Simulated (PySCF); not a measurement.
# C2H8OSSi (SMILES [SiH3]OCCS): levels of theory compared

Wanted: a comparison of 6 runs (HF/STO-3G, HF/def2-SVP, B3LYP/6-31G*, CAM-B3LYP/def2-SVP, PBE0/def2-SVP, MP2/def2-SVPD) of C2H8OSSi. 

The results are computed with PySCF 2.14.0.

### Step 1. The structure to begin with

C2H8OSSi has 13 atoms, charge 0, and is taken as a singlet. SMILES: `[SiH3]OCCS`. Geometry: relaxed at PBE0-D4/def2-TZVP. This is one conformer, not always the lowest.

Bond lengths: Si1–O2 1.645 Å, O2–C3 1.412 Å, C3–C4 1.512 Å, C4–S5 1.806 Å, Si1–H6 1.489 Å, Si1–H7 1.490 Å, Si1–H8 1.480 Å, C3–H9 1.097 Å, C3–H10 1.099 Å, C4–H11 1.091 Å, C4–H12 1.092 Å, S5–H13 1.343 Å. Some angles: Si1–O2–C3 122.6°, O2–C3–C4 108.6°, C3–C4–S5 112.6°, O2–Si1–H6 110.8°, O2–Si1–H7 110.7°, O2–Si1–H8 106.4°, O2–C3–H9 111.0°, O2–C3–H10 110.4°, C4–C3–H9 109.6°, C4–C3–H10 109.8°.

### Step 2. Energy and gradient at HF/STO-3G (run 1)

Contents of run.py:

```python
import pyscf.grad
from pyscf import gto, scf

mol = gto.M(
    atom='''
Si  -1.877700  -0.341700   1.391400
O   -0.629300  -0.705800   0.384300
C    0.305100   0.259900  -0.048600
C    1.311100  -0.414100  -0.954100
S    2.594700   0.718700  -1.528800
H   -1.373000   0.188000   2.688600
H   -2.761000   0.691200   0.781400
H   -2.625800  -1.601500   1.602900
H    0.824600   0.713400   0.804600
H   -0.202900   1.067100  -0.593700
H    0.811200  -0.887600  -1.799900
H    1.837200  -1.196600  -0.403200
H    1.806200   1.474400  -2.310200
''',
    basis='sto-3g',
    charge=0,
    max_memory=1860,
    verbose=4,
)

calc0 = scf.RHF(mol)
calc0.conv_tol = 1e-10
calc0.kernel()
if not calc0.converged:
    calc0 = calc0.newton().run(calc0.mo_coeff, calc0.mo_occ)

energy = calc0.e_tot
print(f'total energy: {energy:.8f} hartree')
grad = calc0.Gradients().kernel()
dip = calc0.dip_moment()
pop, q = calc0.mulliken_pop()
```

Launch:

```bash
$ OMP_NUM_THREADS=1 python run.py
```

Output:

```text
PySCF version 2.14.0

[... 67 lines left out ...]
converged SCF energy = -832.097664637127
total energy: -832.09766464 hartree
[... 11 lines left out ...]
Dipole moment(X, Y, Z, Debye): -1.08836,  0.71182,  0.21535
[... 55 lines left out ...]
charge of   12H =     -0.04512
```

It took 6.3 s on 1 thread of Intel Xeon at 2.50GHz (Skylake/Cascade Lake), shared host; peak memory 0.12 GiB.

### Step 3. Energy and gradient at HF/def2-SVP (run 2)

Contents of calc.py:

```python
import pyscf.grad
from pyscf import gto, scf

mol = gto.Mole()
mol.atom = '''
Si    -3.548339    -0.645719     2.629365
O     -1.189205    -1.333769     0.726222
C      0.576555     0.491140    -0.091841
C      2.477620    -0.782536    -1.802988
S      4.903272     1.358146    -2.889013
H     -2.594594     0.355269     5.080718
H     -5.217534     1.306179     1.476632
H     -4.962043    -3.026396     3.029042
H      1.558268     1.348131     1.520474
H     -0.383425     2.016527    -1.121930
H      1.532946    -1.677321    -3.401318
H      3.471805    -2.261246    -0.761938
H      3.413223     2.786212    -4.365645
'''
mol.unit = 'bohr'
mol.charge = 0
mol.basis = 'def2-svp'
mol.verbose = 4
mol.spin = 0
mol.max_memory = 1860
mol.build()

mf = scf.RHF(mol)
mf.conv_tol = 1e-10
mf.kernel()
if not mf.converged:
    mf = mf.newton().run(mf.mo_coeff, mf.mo_occ)

etot = mf.e_tot
print('E(%s) = %.9f' % ('HF', etot))
grad = mf.Gradients().kernel()
dip = mf.dip_moment()
pop, q = mf.mulliken_pop()
```

Launch:

```bash
$ OMP_NUM_THREADS=1 python calc.py
```

Output:

```text
PySCF version 2.14.0

[... 69 lines left out ...]
converged SCF energy = -841.408033412184
[... 12 lines left out ...]
Dipole moment(X, Y, Z, Debye): -1.09835,  0.68807, -0.05306
[... 132 lines left out ...]
charge of   12H =      0.05612
```

Wall time 40 s (1 thread of Intel Xeon at 2.50GHz (Skylake/Cascade Lake), shared host); peak memory 0.3 GiB.

Runs 3 to 5 aren't shown in full; the table further down has their settings and results.

### Step 4. Energy and forces at MP2/def2-SVPD (run 6)

Contents of input.py:

```python
# [SiH3]OCCS
from pyscf import gto, scf, mp

molecule = gto.M(
    atom='''
Si    -3.548339    -0.645719     2.629365
O     -1.189205    -1.333769     0.726222
C      0.576555     0.491140    -0.091841
C      2.477620    -0.782536    -1.802988
S      4.903272     1.358146    -2.889013
H     -2.594594     0.355269     5.080718
H     -5.217534     1.306179     1.476632
H     -4.962043    -3.026396     3.029042
H      1.558268     1.348131     1.520474
H     -0.383425     2.016527    -1.121930
H      1.532946    -1.677321    -3.401318
H      3.471805    -2.261246    -0.761938
H      3.413223     2.786212    -4.365645
''',
    verbose=4,
    unit='bohr',
    max_memory=1860,
    basis='def2-svpd',
)

mf = scf.RHF(molecule)
mf.conv_tol = 1e-10
mf.kernel()
if not mf.converged:
    mf = mf.newton().run(mf.mo_coeff, mf.mo_occ)

pt = mp.MP2(mf, frozen=13).run()
e_tot = pt.e_tot
print(f'total energy: {e_tot:.8f} hartree')
grad = pt.nuc_grad_method().kernel()
mf.analyze()
```

Launch:

```bash
$ OMP_NUM_THREADS=1 python input.py
```

Output:

```text
PySCF version 2.14.0

[... 97 lines left out ...]
MO #2   energy= -68.7904234172649  occ= 2
[... 21 lines left out ...]
MO #24  energy= -0.514355567790024 occ= 2
[... 21 lines left out ...]
MO #46  energy= 0.231052824005503  occ= 0
[... 21 lines left out ...]
MO #68  energy= 0.448556345145803  occ= 0
[... 21 lines left out ...]
MO #90  energy= 0.630377926490523  occ= 0
[... 21 lines left out ...]
MO #112 energy= 1.0919501728026    occ= 0
[... 21 lines left out ...]
MO #134 energy= 1.60572390740544   occ= 0
[... 21 lines left out ...]
MO #156 energy= 2.353562363707     occ= 0
[... 21 lines left out ...]
MO #178 energy= 3.92693109996089   occ= 0
[... 194 lines left out ...]
Dipole moment(X, Y, Z, Debye): -1.14729,  0.49929,  0.04261
```

Run time: 5 min. Hardware: 1 thread of Intel Xeon at 2.50GHz (Skylake/Cascade Lake), shared host; peak memory 1.9 GiB.

### Step 5. All runs side by side

```tsv
run	level	integration grid	frozen core orbitals	energy (Eh)	dipole moment (D) of the reference	HOMO energy (eV)	LUMO energy (eV)	wall time
1	HF/STO-3G	–	–	-832.097665	1.32	-7.07	11.78	6.3 s
2	HF/def2-SVP	–	–	-841.408033	1.30	-9.86	4.00	40 s
3	B3LYP/6-31G* (spherical functions)	5	–	-843.942026	1.28	-6.65	0.32	1.7 min
4	CAM-B3LYP/def2-SVP	5	–	-843.554966	1.11	-8.19	1.71	3.4 min
5	PBE0/def2-SVP	5	–	-843.173516	1.17	-6.88	0.60	3.1 min
6	MP2/def2-SVPD	–	13	-842.165579	1.25	-9.94	2.29	5 min
```

### Step 6. Outcome

```
                                           quantity          value
                                run 6: total energy  -842.16558 Eh
        run 6: dipole moment (Hartree–Fock density)         1.25 D
         run 6: HOMO energy (Hartree–Fock orbitals)       -9.94 eV
         run 6: LUMO energy (Hartree–Fock orbitals)        2.29 eV
       run 6: HOMO–LUMO gap (Hartree–Fock orbitals)       12.23 eV
run 6: correlation energy (13 core orbitals frozen)     -738.6 mEh
                    run 6: largest force on an atom     1.416 eV/Å
```

What this shows: Over runs 1, 2, 3, 4, 5 the dipole moment (its size) runs from 1.11 D (CAM-B3LYP/def2-SVP) to 1.32 D (HF/STO-3G). The two ends differ in method and basis. Over runs 1, 2, 3, 4, 5 the HOMO–LUMO gap runs from 6.97 eV (B3LYP/6-31G*) to 18.85 eV (HF/STO-3G). Totals of different functionals can't be ranked against each other. In run 1 the basis is minimal, so the values are rough. All runs together took 14 min, the longest 5 min.
